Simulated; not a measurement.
# MoS2 (2H monolayer type, one sheet): Wannier functions and tight-binding models, part 2 of 4

Where do the localised orbitals of MoS2 (2H monolayer type, one sheet) sit, how far are they spread, and how do the settings change that? Plan: PBE, anion s p, 6×6×1; PBE, anion s p, 12×12×1; PBE, anion p, 6×6×1; PBE, metal d and anion p, 6×6×1; PBE, metal d and anion p, disentangled, 6×6×1; PBE, metal d, 6×6×1; r2SCAN, anion s p, 6×6×1; r2SCAN, anion p, 6×6×1; PBE with spin-orbit coupling, anion s p, 6×6×1; PBE with spin-orbit coupling, metal d and anion p, 6×6×1 (level, trial orbitals, Wannier mesh).

Plane waves, PAW; one sheet in a cell with vacuum, so ε is a mean over the cell's height; no spin polarisation. The steps go on from the part before.

## Step 5: PBE, metal d and anion p, 6×6×1

input.yaml

```yaml
crystal:
  lattice:
    - [3.1838783761, 0.0, 0.0]
    - [-1.5919391881, 2.7573195563, 0.0]
    - [0.0, 0.0, 30.5725179208]
  atoms:
    - { symbol: Mo, position: [0.3333333333, 0.6666666667, 0.2943820337] }
    - { symbol: S, position: [0.6666666667, 0.3333333333, 0.3451609945] }
    - { symbol: S, position: [0.6666666667, 0.3333333333, 0.2436030729] }
  periodic: [true, true, false]
kpoints:
  mp_grid: { grid: [9, 9, 1] }
  band_path:
    path:
      - [0, 0, 0]
      - [0.5, 0, 0]
      - [0.3333333333333, 0.3333333333333, 0]
      - [0, 0, 0]
    npoints: 10
hamiltonian:
  xc: pbe
scf:
  occupations: { method: fixed }
  n_extra_bands: 6
output:
  forces: false
  stress: false
  eigenvalues: true
  wannier:
    kmesh: [6, 6, 1]
    projections: [{ species: Mo, l: d, shell: 4 }, { species: S, l: p, shell: 3 }]
    minimise: true
    write_hr: true
    conv_tol: 1.0e-08
    max_iter: 3000
```

Command:

```console
dft run input.yaml --threads 4 --pin off --max-ram 5529MiB --backend cpu --events-out ev --progress --plain --runs-dir out
```

Log:

```text
Warning: RAYON_NUM_THREADS=4 ignored (pool sized by the plan → 4); use --threads N
scf.n_extra_bands = 6 over 13 filled bands (N_el = 26.0): the run solves 19 bands
Engine: dft, aarch64-unknown-linux-gnu
Pseudopotentials: kind: paw
Pseudopotential: Mo, paw, valence charge 14, recommended cutoff 420 eV (normal), Mo.paw
Pseudopotential: S, paw, valence charge 6, recommended cutoff 420 eV (normal), S.paw
Functional definition: PBE
  parameter kappa = 0.804
  parameter beta = 0.06672455060314922
  exchange = pbe_x(kappa = kappa, mu = beta*pi^2/3)
  correlation = pbe_c(beta = beta)
Crystal: 3 atoms, lattice volume = 268.395 Å³
Basis set: ecut = 420 eV, 5275 PW (Γ)
Bands: 19, of which v1, the nominal top of the filled ones, is band 13 counted from 1 (12 counted from 0)
Symmetry: 12 space group operations
Space group: P-6m2 (ITA 187), of the structure as read, at distance tolerance 6.5e-5 Å
k-points: 12 of 81 (time reversal used)
Non-local potential: Mo, projectors of the file, l = 0: 3, l = 1: 2, l = 2: 2, l = 3: 1
Non-local potential: S, projectors of the file, l = 0: 2, l = 1: 2, l = 2: 2
PAW form: soft (Blöchl's): semilocal exchange-correlation on the pseudo side does not see the compensation charge
PAW one-centre angular grid: Mo, 590 points (default); XC on 64 Gauss nodes
PAW one-centre angular grid: S, 110 points (default); XC on 64 Gauss nodes
Initial density: superposition of atomic densities (neutral atoms: chi_scale 0, normalization atom), corrected by the library's trained network
Initial wavefunctions: pseudopotential atomic-orbital guess
Functional: x = pbe(κ = 0.804, μ = 0.2195149727645171), c = pbe(β = 0.06672455060314922)
SCF iter   1: F=—  HF=-6762.804308 eV  |F-HF|=—  |Δ(HF+E_count)|=         —  Δρ=2.42e-3  dr2=5.31e-3  ethr=1.77e-3  ⟨swp⟩=8.0  Hψ=1484  notcnv=0  defer=47
preconditioner: auto → none  [insulator: Δε(μ)=1.585 eV  Ē_g=9.501 eV  n_scr=16 (ndim 8)  ℏωp=9.6 eV  f_vac=0.770  ε∞_Penn≈2.0]
SCF iter   2: F=—  HF=-6762.812184 eV  |F-HF|=—  |Δ(HF+E_count)|=   7.88e-3  Δρ=1.61e-3  dr2=9.12e-3  ethr=2.04e-5  ⟨swp⟩=4.8  Hψ=739  notcnv=0  defer=48
SCF iter   3: F=—  HF=-6762.813563 eV  |F-HF|=—  |Δ(HF+E_count)|=   1.38e-3  Δρ=1.31e-3  dr2=8.38e-3  ethr=2.04e-5  ⟨swp⟩=4.6  Hψ=454  notcnv=0  defer=48
SCF iter   4: F=—  HF=-6762.813304 eV  |F-HF|=—  |Δ(HF+E_count)|=   2.59e-4  Δρ=6.54e-4  dr2=5.10e-4  ethr=2.04e-5  ⟨swp⟩=2.9  Hψ=313  notcnv=0  defer=48
SCF iter   5: F=—  HF=-6762.813978 eV  |F-HF|=—  |Δ(HF+E_count)|=   6.74e-4  Δρ=8.10e-5  dr2=5.02e-6  ethr=1.96e-6  ⟨swp⟩=3.4  Hψ=454  notcnv=0  defer=48
SCF iter   6: F=—  HF=-6762.813990 eV  |F-HF|=—  |Δ(HF+E_count)|=   1.22e-5  Δρ=1.59e-5  dr2=2.37e-7  ethr=1.93e-8  ⟨swp⟩=3.2  Hψ=484  notcnv=0  defer=47
SCF iter   7: F=-6762.813990 eV  HF=-6762.813990 eV  |F-HF|=5.74e-9  |Δ(HF+E_count)|=   5.76e-7  Δρ=4.18e-6  dr2=4.26e-8  ethr=3.85e-10  ⟨swp⟩=20.8  Hψ=2029  notcnv=0
SCF 1 converged in 7 iterations: F = -6762.813990 eV  dr2 = 4.26e-8
NSCF: frozen V_eff on 31 k-points
NSCF: frozen V_eff on 10 k-points
the Wannier pass solved 10 of the 36 points of its mesh, and has the states at the others by symmetry: states obtained by the crystal's operations at points that were solved too leave a residual of 3.24e-13 eV (read by the count's bands and the next), within 8.33e-6 eV
NSCF: frozen V_eff on 10 k-points
the Wannier pass solved 10 of the 36 points of its mesh, and has the states at the others by symmetry: states obtained by the crystal's operations at points that were solved too leave a residual of 6.71e-13 eV (read by the count's bands and the next), within 8.33e-6 eV
SCF converged after 7 iterations
Free energy (F): -6762.813990 eV
Harris-Foulkes:  -6762.813990 eV  (|F-HF|=5.74e-9)
Internal energy: -6762.813990 eV  (E = F + TS)
E sigma→0 (E₀):  -6762.813990 eV
Fermi energy:    -5.913445 eV
--- Per-component energies (eV) ---
  E_band       = -576.616934
  E_kinetic    = 655.524849
  E_local      = -45142.136187  (includes V_loc(G=0)·N_el)
  E_nonlocal   = 199.108084
  E_hartree    = 22134.431316
  E_xc         = -378.251286
  E_vxc        = -404.632958  (∫ρ·V_xc dr)
  E_paw        = -4401.517960  (= ΣΔE_a)
  E_vpaw       = -153.324077  (= ΣTr[D̂ρ^β])
  E_aug_tail   = 0.000042  (compensation charges beyond the density's cutoff)
  E_ewald      = 20170.027152
  E_smearing   = -0.000000  (= −TS)
  E_closure    = -0.000000  (closes the sum)
  Σ components = -6762.813990   (vs F -6762.813990, Δ=0.00e0)
--- Band table (eV; the first three rows and the last of 12) ---
  k-point 0: bands = ["-66.8164", "-40.9550", "-40.7515", "-40.7515", "-20.0621", "-18.7208", "-11.5720", "-8.6159", "-8.6159", "-7.6880", "-7.4962", "-7.4962", "-5.9134", "-3.1869", "-3.1869", "-2.9132", "-2.9132", "-0.5215", "-0.3635"]
  k-point 1: bands = ["-66.8120", "-40.9462", "-40.7961", "-40.7616", "-19.8818", "-18.6488", "-11.3720", "-8.9959", "-8.4321", "-8.4274", "-7.7712", "-7.0381", "-6.0224", "-3.3714", "-3.3448", "-3.1114", "-2.8807", "-0.2154", "-0.1240"]
  k-point 2: bands = ["-66.8010", "-40.9240", "-40.9077", "-40.7872", "-19.3929", "-18.4544", "-10.9927", "-9.6775", "-9.3090", "-8.3321", "-7.9340", "-7.1463", "-6.5029", "-3.7410", "-3.4956", "-3.1835", "-2.2881", "0.4538", "0.5615"]
  k-point 11: bands = ["-66.7743", "-41.0323", "-40.9882", "-40.8702", "-17.9360", "-17.8430", "-11.3748", "-10.5386", "-10.0260", "-9.5127", "-8.8091", "-8.0699", "-5.9794", "-4.3186", "-2.8426", "-2.3866", "-1.0680", "1.2588", "1.6675"]
Wannier search: line search 1 of at most 3000: gauge-dependent spread (as the search counts it) 1.1043262 Å², largest recent change 2.7e-1 Å² and fall left 1.3e-4 Å² against conv_tol 1.0e-8 Å², 0 stops escaped
WARN: <dir> 42 periodic images of 34 elements of H(R) lie 4.88e-4 to 1.95e-3 Å beyond their element's nearest image, near the 9.77e-4 Å window within which an element is shared among its images; whether they share it moves the interpolated H(k) by 9.8e-3 eV (Frobenius norm, root mean square over the Brillouin zone); at the model's own mesh points H(k) does not change
```

Wall time 6.9 s (4 threads of Arm Neoverse V1, shared host); peak memory 0.48 GiB.

wannier.win names the bands that the functions span: 7-17 (counted from 1; 13 are filled).

The head of wannier.spreads.toml:

```toml
omega_i_ang2 = 16.96708146275816
omega_d_ang2 = 0.02363750862132648
omega_od_ang2 = 1.0736959491785785
omega_total_ang2 = 18.064414920558065
least_projectability = 0.5113075282175774
b_vectors_match_mmn = true
n_iter = 65
converged = true
rejected_fitted_steps = 1
```

The functions (centres in Å, on-site energies from the top of the filled bands):

| n | x | y | z | spread (Å²) | on-site (eV) | nearest atoms | distance (Å) |
| --- | --- | --- | --- | --- | --- | --- | --- |
| 1 | 0.085 | 1.887 | 9.000 | 1.567 | -0.030 | Mo1 | 0.10 |
| 2 | 0.004 | 1.802 | 9.000 | 1.773 | 1.069 | Mo1 | 0.04 |
| 3 | -0.004 | 1.875 | 9.000 | 1.773 | 1.069 | Mo1 | 0.04 |
| 4 | 0.000 | 1.740 | 9.000 | 1.567 | -0.030 | Mo1 | 0.10 |
| 5 | -0.085 | 1.888 | 9.000 | 1.567 | -0.030 | Mo1 | 0.10 |
| 6 | 1.598 | 0.924 | 10.654 | 1.718 | -1.894 | S2 | 0.10 |
| 7 | 1.582 | 0.930 | 10.508 | 1.595 | -1.682 | S2 | 0.05 |
| 8 | 1.595 | 0.903 | 10.508 | 1.595 | -1.680 | S2 | 0.05 |
| 9 | 1.599 | 0.924 | 7.346 | 1.718 | -1.894 | S3 | 0.10 |
| 10 | 1.581 | 0.930 | 7.492 | 1.595 | -1.682 | S3 | 0.05 |
| 11 | 1.595 | 0.904 | 7.492 | 1.595 | -1.681 | S3 | 0.05 |

The largest hoppings ⟨m, 0|H|n, R⟩, one of each Hermitian pair (signs follow the phases of the functions):

| m | n | R | distance (Å) | t (eV) |
| --- | --- | --- | --- | --- |
| 3 | 8 | 0 1 0 | 2.34 | 1.463 |
| 3 | 11 | 0 1 0 | 2.34 | -1.453 |
| 2 | 10 | 0 0 0 | 2.35 | -1.231 |
| 2 | 7 | 0 0 0 | 2.35 | 1.213 |
| 11 | 2 | 1 0 0 | 2.37 | -1.157 |
| 8 | 2 | 1 0 0 | 2.37 | 1.135 |
| 6 | 9 | 0 0 0 | 3.31 | 1.019 |
| 3 | 6 | 0 1 0 | 2.45 | 1.004 |
| 3 | 9 | 0 1 0 | 2.45 | 0.996 |
| 7 | 3 | 1 0 0 | 2.39 | 0.959 |
| 10 | 3 | 1 0 0 | 2.39 | -0.954 |
| 4 | 6 | 0 1 0 | 2.55 | -0.928 |
| 5 | 9 | 0 0 0 | 2.55 | 0.928 |
| 4 | 9 | 0 1 0 | 2.55 | 0.928 |

Interpolated bands at the corners of the path, eV from the top of the filled bands (the lowest 3 left out):

| point | e4 | e5 | e6 | e7 | e8 | e9 | e10 | e11 |
| --- | --- | --- | --- | --- | --- | --- | --- | --- |
| Γ | -1.77 | -1.58 | -1.58 | 0.00 | 2.73 | 2.73 | 3.00 | 3.00 |
| M | -3.24 | -1.87 | -1.04 | -0.66 | 2.19 | 2.71 | 3.85 | 4.31 |
| K | -3.60 | -2.90 | -2.16 | -0.07 | 1.59 | 3.07 | 3.53 | 4.85 |
| Γ | -1.77 | -1.58 | -1.58 | 0.00 | 2.73 | 2.73 | 3.00 | 3.00 |

Along the path each interpolated band stays within 0.01, 0.01, 0.01, 0.01, 0.02, 0.01, 0.01, 0.02, 0.04, 0.05, 0.02 eV of the nearest computed level, from the lowest band up.

## Step 6: PBE, metal d and anion p, disentangled, 6×6×1

Changes to input.yaml since step 5:

```diff
@@ -23,3 +23,3 @@
   occupations: { method: fixed }
-  n_extra_bands: 6
+  n_extra_bands: 11
 output:
@@ -35 +35,2 @@
     max_iter: 3000
+    disentanglement: { window: [-15.91, 4.68], frozen_window: [-11.91, -3.32] }
```

Command:

```console
dft run input.yaml --threads 4 --pin off --max-ram 5529MiB --backend cpu --events-out ev --progress --plain --runs-dir out
```

Log:

```text
Warning: RAYON_NUM_THREADS=4 ignored (pool sized by the plan → 4); use --threads N
scf.n_extra_bands = 11 over 13 filled bands (N_el = 26.0): the run solves 24 bands
[... 9 set-up lines as earlier in the session ...]
Crystal: 3 atoms, lattice volume = 268.395 Å³
Basis set: ecut = 420 eV, 5275 PW (Γ)
Bands: 24, of which v1, the nominal top of the filled ones, is band 13 counted from 1 (12 counted from 0)
[... 2 set-up lines as earlier in the session ...]
k-points: 12 of 81 (time reversal used)
[... 8 set-up lines as earlier in the session ...]
SCF iter   1: F=—  HF=-6762.804374 eV  |F-HF|=—  |Δ(HF+E_count)|=         —  Δρ=2.43e-3  dr2=5.35e-3  ethr=1.77e-3  ⟨swp⟩=8.0  Hψ=1670  notcnv=0  defer=106
preconditioner: auto → none  [insulator: Δε(μ)=1.585 eV  Ē_g=11.597 eV  n_scr=16 (ndim 8)  ℏωp=9.6 eV  f_vac=0.770  ε∞_Penn≈1.7]
SCF iter   2: F=—  HF=-6762.812236 eV  |F-HF|=—  |Δ(HF+E_count)|=   7.86e-3  Δρ=1.62e-3  dr2=9.47e-3  ethr=2.06e-5  ⟨swp⟩=4.5  Hψ=762  notcnv=0  defer=108
SCF iter   3: F=—  HF=-6762.813520 eV  |F-HF|=—  |Δ(HF+E_count)|=   1.28e-3  Δρ=1.30e-3  dr2=8.23e-3  ethr=2.06e-5  ⟨swp⟩=4.3  Hψ=437  notcnv=0  defer=108
SCF iter   4: F=—  HF=-6762.813670 eV  |F-HF|=—  |Δ(HF+E_count)|=   1.50e-4  Δρ=4.84e-4  dr2=4.62e-4  ethr=2.06e-5  ⟨swp⟩=2.9  Hψ=317  notcnv=0  defer=108
SCF iter   5: F=—  HF=-6762.813981 eV  |F-HF|=—  |Δ(HF+E_count)|=   3.11e-4  Δρ=7.35e-5  dr2=3.64e-6  ethr=1.78e-6  ⟨swp⟩=3.3  Hψ=460  notcnv=0  defer=108
SCF iter   6: F=—  HF=-6762.813990 eV  |F-HF|=—  |Δ(HF+E_count)|=   9.49e-6  Δρ=1.49e-5  dr2=4.21e-7  ethr=1.40e-8  ⟨swp⟩=3.3  Hψ=528  notcnv=0  defer=108
SCF iter   7: F=-6762.813990 eV  HF=-6762.813990 eV  |F-HF|=1.51e-8  |Δ(HF+E_count)|=   3.98e-7  Δρ=3.15e-6  dr2=3.17e-8  ethr=3.85e-10  ⟨swp⟩=22.8  Hψ=3012  notcnv=0
SCF 1 converged in 7 iterations: F = -6762.813990 eV  dr2 = 3.17e-8
NSCF: frozen V_eff on 31 k-points
NSCF: frozen V_eff on 10 k-points
the Wannier pass solved 10 of the 36 points of its mesh, and has the states at the others by symmetry: states obtained by the crystal's operations at points that were solved too leave a residual of 1.14e-12 eV (read by the count's bands and the next), within 8.33e-6 eV
NSCF: frozen V_eff on 10 k-points
the Wannier pass solved 10 of the 36 points of its mesh, and has the states at the others by symmetry: states obtained by the crystal's operations at points that were solved too leave a residual of 7.32e-13 eV (read by the count's bands and the next), within 8.33e-6 eV
SCF converged after 7 iterations
Free energy (F): -6762.813990 eV
Harris-Foulkes:  -6762.813990 eV  (|F-HF|=1.51e-8)
Internal energy: -6762.813990 eV  (E = F + TS)
E sigma→0 (E₀):  -6762.813990 eV
Fermi energy:    -5.913160 eV
--- Per-component energies (eV) ---
  E_band       = -576.608089
  E_kinetic    = 655.522291
  E_local      = -45142.103215  (includes V_loc(G=0)·N_el)
  E_nonlocal   = 199.105881
  E_hartree    = 22134.401696
  E_xc         = -378.251133
  E_vxc        = -404.632754  (∫ρ·V_xc dr)
  E_paw        = -4401.516704  (= ΣΔE_a)
  E_vpaw       = -153.323048  (= ΣTr[D̂ρ^β])
  E_aug_tail   = 0.000042  (compensation charges beyond the density's cutoff)
  E_ewald      = 20170.027152
  E_smearing   = -0.000000  (= −TS)
  E_closure    = -0.000000  (closes the sum)
  Σ components = -6762.813990   (vs F -6762.813990, Δ=0.00e0)
--- Band table (eV; the first three rows and the last of 12) ---
  k-point 0: bands = ["-66.8158", "-40.9545", "-40.7509", "-40.7509", "-20.0618", "-18.7205", "-11.5717", "-8.6155", "-8.6155", "-7.6879", "-7.4959", "-7.4959", "-5.9132", "-3.1866", "-3.1866", "-2.9129", "-2.9129", "-0.5215 (-0.5237°)", "-0.3635 (-0.3699°)", "0.2386", "0.5630", "0.5966", "1.9013", "1.9788"]
  k-point 1: bands = ["-66.8115", "-40.9458", "-40.7956", "-40.7611", "-19.8816", "-18.6486", "-11.3718", "-8.9956", "-8.4318", "-8.4271", "-7.7709", "-7.0378", "-6.0221", "-3.3711", "-3.3445", "-3.1111", "-2.8804", "-0.2153 (-0.2187°)", "-0.1240 (-0.1302°)", "0.7145", "0.8026", "1.1296", "2.1476", "2.2097"]
  k-point 2: bands = ["-66.8004", "-40.9235", "-40.9072", "-40.7867", "-19.3926", "-18.4541", "-10.9924", "-9.6773", "-9.3087", "-8.3318", "-7.9337", "-7.1461", "-6.5026", "-3.7407", "-3.4953", "-3.1832", "-2.2878", "0.4539 (0.4516°)", "0.5615 (0.5570°)", "1.4347", "1.5038", "2.3501", "2.8297", "2.9767"]
  k-point 11: bands = ["-66.7737", "-41.0318", "-40.9877", "-40.8697", "-17.9357", "-17.8427", "-11.3745", "-10.5383", "-10.0257", "-9.5125", "-8.8088", "-8.0697", "-5.9790", "-4.3182", "-2.8423", "-2.3862", "-1.0676", "1.2590", "1.6677", "3.6265", "4.4463", "5.1962 (5.1961°)", "5.5822", "5.7044"]
  ° read free of the cell's end (the report's vacuum.weakly_bound_levels)
Wannier search: line search 1 of at most 3000: gauge-dependent spread (as the search counts it) 0.9282323 Å², largest recent change 3.0e-1 Å² and fall left 1.1e-4 Å² against conv_tol 1.0e-8 Å², 0 stops escaped
WARN: <dir> 22 periodic images of 22 elements of H(R) lie 4.88e-4 to 1.95e-3 Å beyond their element's nearest image, near the 9.77e-4 Å window within which an element is shared among its images; whether they share it moves the interpolated H(k) by 2.7e-3 eV (Frobenius norm, root mean square over the Brillouin zone); at the model's own mesh points H(k) does not change
```

Run time: 9.8 s. Hardware: 4 threads of Arm Neoverse V1, shared host; peak memory 0.51 GiB.

The windows are typed on the program's own energy scale, on which the last band filled by count tops at -5.91 eV.

The head of wannier.spreads.toml:

```toml
omega_i_ang2 = 16.27005337221462
omega_d_ang2 = 0.01881686625557222
omega_od_ang2 = 0.9034281612738608
omega_total_ang2 = 17.19229839974405
least_projectability = 0.5461602012833873
b_vectors_match_mmn = true
n_iter = 47
converged = true
rejected_fitted_steps = 0
dis_converged = true
dis_n_iter = 90
dis_n_moved = 0
dis_level_miss = 0.002274825773989622
```

The functions (centres in Å, on-site energies from the top of the filled bands):

| n | x | y | z | spread (Å²) | on-site (eV) | nearest atoms | distance (Å) |
| --- | --- | --- | --- | --- | --- | --- | --- |
| 1 | 0.087 | 1.889 | 9.000 | 1.531 | -0.024 | Mo1 | 0.10 |
| 2 | 0.004 | 1.811 | 9.000 | 1.557 | 1.152 | Mo1 | 0.03 |
| 3 | -0.004 | 1.866 | 9.000 | 1.557 | 1.151 | Mo1 | 0.03 |
| 4 | 0.000 | 1.737 | 9.000 | 1.531 | -0.023 | Mo1 | 0.10 |
| 5 | -0.087 | 1.889 | 9.000 | 1.531 | -0.024 | Mo1 | 0.10 |
| 6 | 1.594 | 0.923 | 10.655 | 1.631 | -1.890 | S2 | 0.10 |
| 7 | 1.588 | 0.927 | 10.505 | 1.556 | -1.699 | S2 | 0.05 |
| 8 | 1.594 | 0.907 | 10.506 | 1.556 | -1.697 | S2 | 0.05 |
| 9 | 1.594 | 0.923 | 7.345 | 1.631 | -1.890 | S3 | 0.10 |
| 10 | 1.588 | 0.927 | 7.495 | 1.556 | -1.699 | S3 | 0.05 |
| 11 | 1.594 | 0.907 | 7.494 | 1.556 | -1.697 | S3 | 0.05 |

The largest hoppings ⟨m, 0|H|n, R⟩, one of each Hermitian pair (signs follow the phases of the functions):

| m | n | R | distance (Å) | t (eV) |
| --- | --- | --- | --- | --- |
| 3 | 11 | 0 1 0 | 2.35 | -1.499 |
| 3 | 8 | 0 1 0 | 2.35 | 1.498 |
| 2 | 7 | 0 0 0 | 2.36 | 1.204 |
| 2 | 10 | 0 0 0 | 2.36 | -1.202 |
| 8 | 2 | 1 0 0 | 2.37 | 1.071 |
| 11 | 2 | 1 0 0 | 2.37 | -1.069 |
| 6 | 9 | 0 0 0 | 3.31 | 1.030 |
| 3 | 9 | 0 1 0 | 2.46 | 1.007 |

Interpolated bands at the corners of the path, eV from the top of the filled bands (the lowest 3 left out):

| point | e4 | e5 | e6 | e7 | e8 | e9 | e10 | e11 |
| --- | --- | --- | --- | --- | --- | --- | --- | --- |
| Γ | -1.77 | -1.58 | -1.58 | 0.00 | 2.73 | 2.73 | 3.00 | 3.00 |
| M | -3.24 | -1.87 | -1.04 | -0.66 | 2.19 | 2.72 | 4.19 | 4.31 |
| K | -3.60 | -2.90 | -2.16 | -0.07 | 1.59 | 3.07 | 3.57 | 4.85 |
| Γ | -1.77 | -1.58 | -1.58 | 0.00 | 2.73 | 2.73 | 3.00 | 3.00 |

Along the path each interpolated band stays within 0.00, 0.01, 0.01, 0.01, 0.01, 0.01, 0.01, 0.02, 0.05, 0.23, 0.23 eV of the nearest computed level, from the lowest band up; bands outside the frozen window needn't match, and between the mesh's points a coarse mesh lets the others stray too.

[end of part 2 of 4]
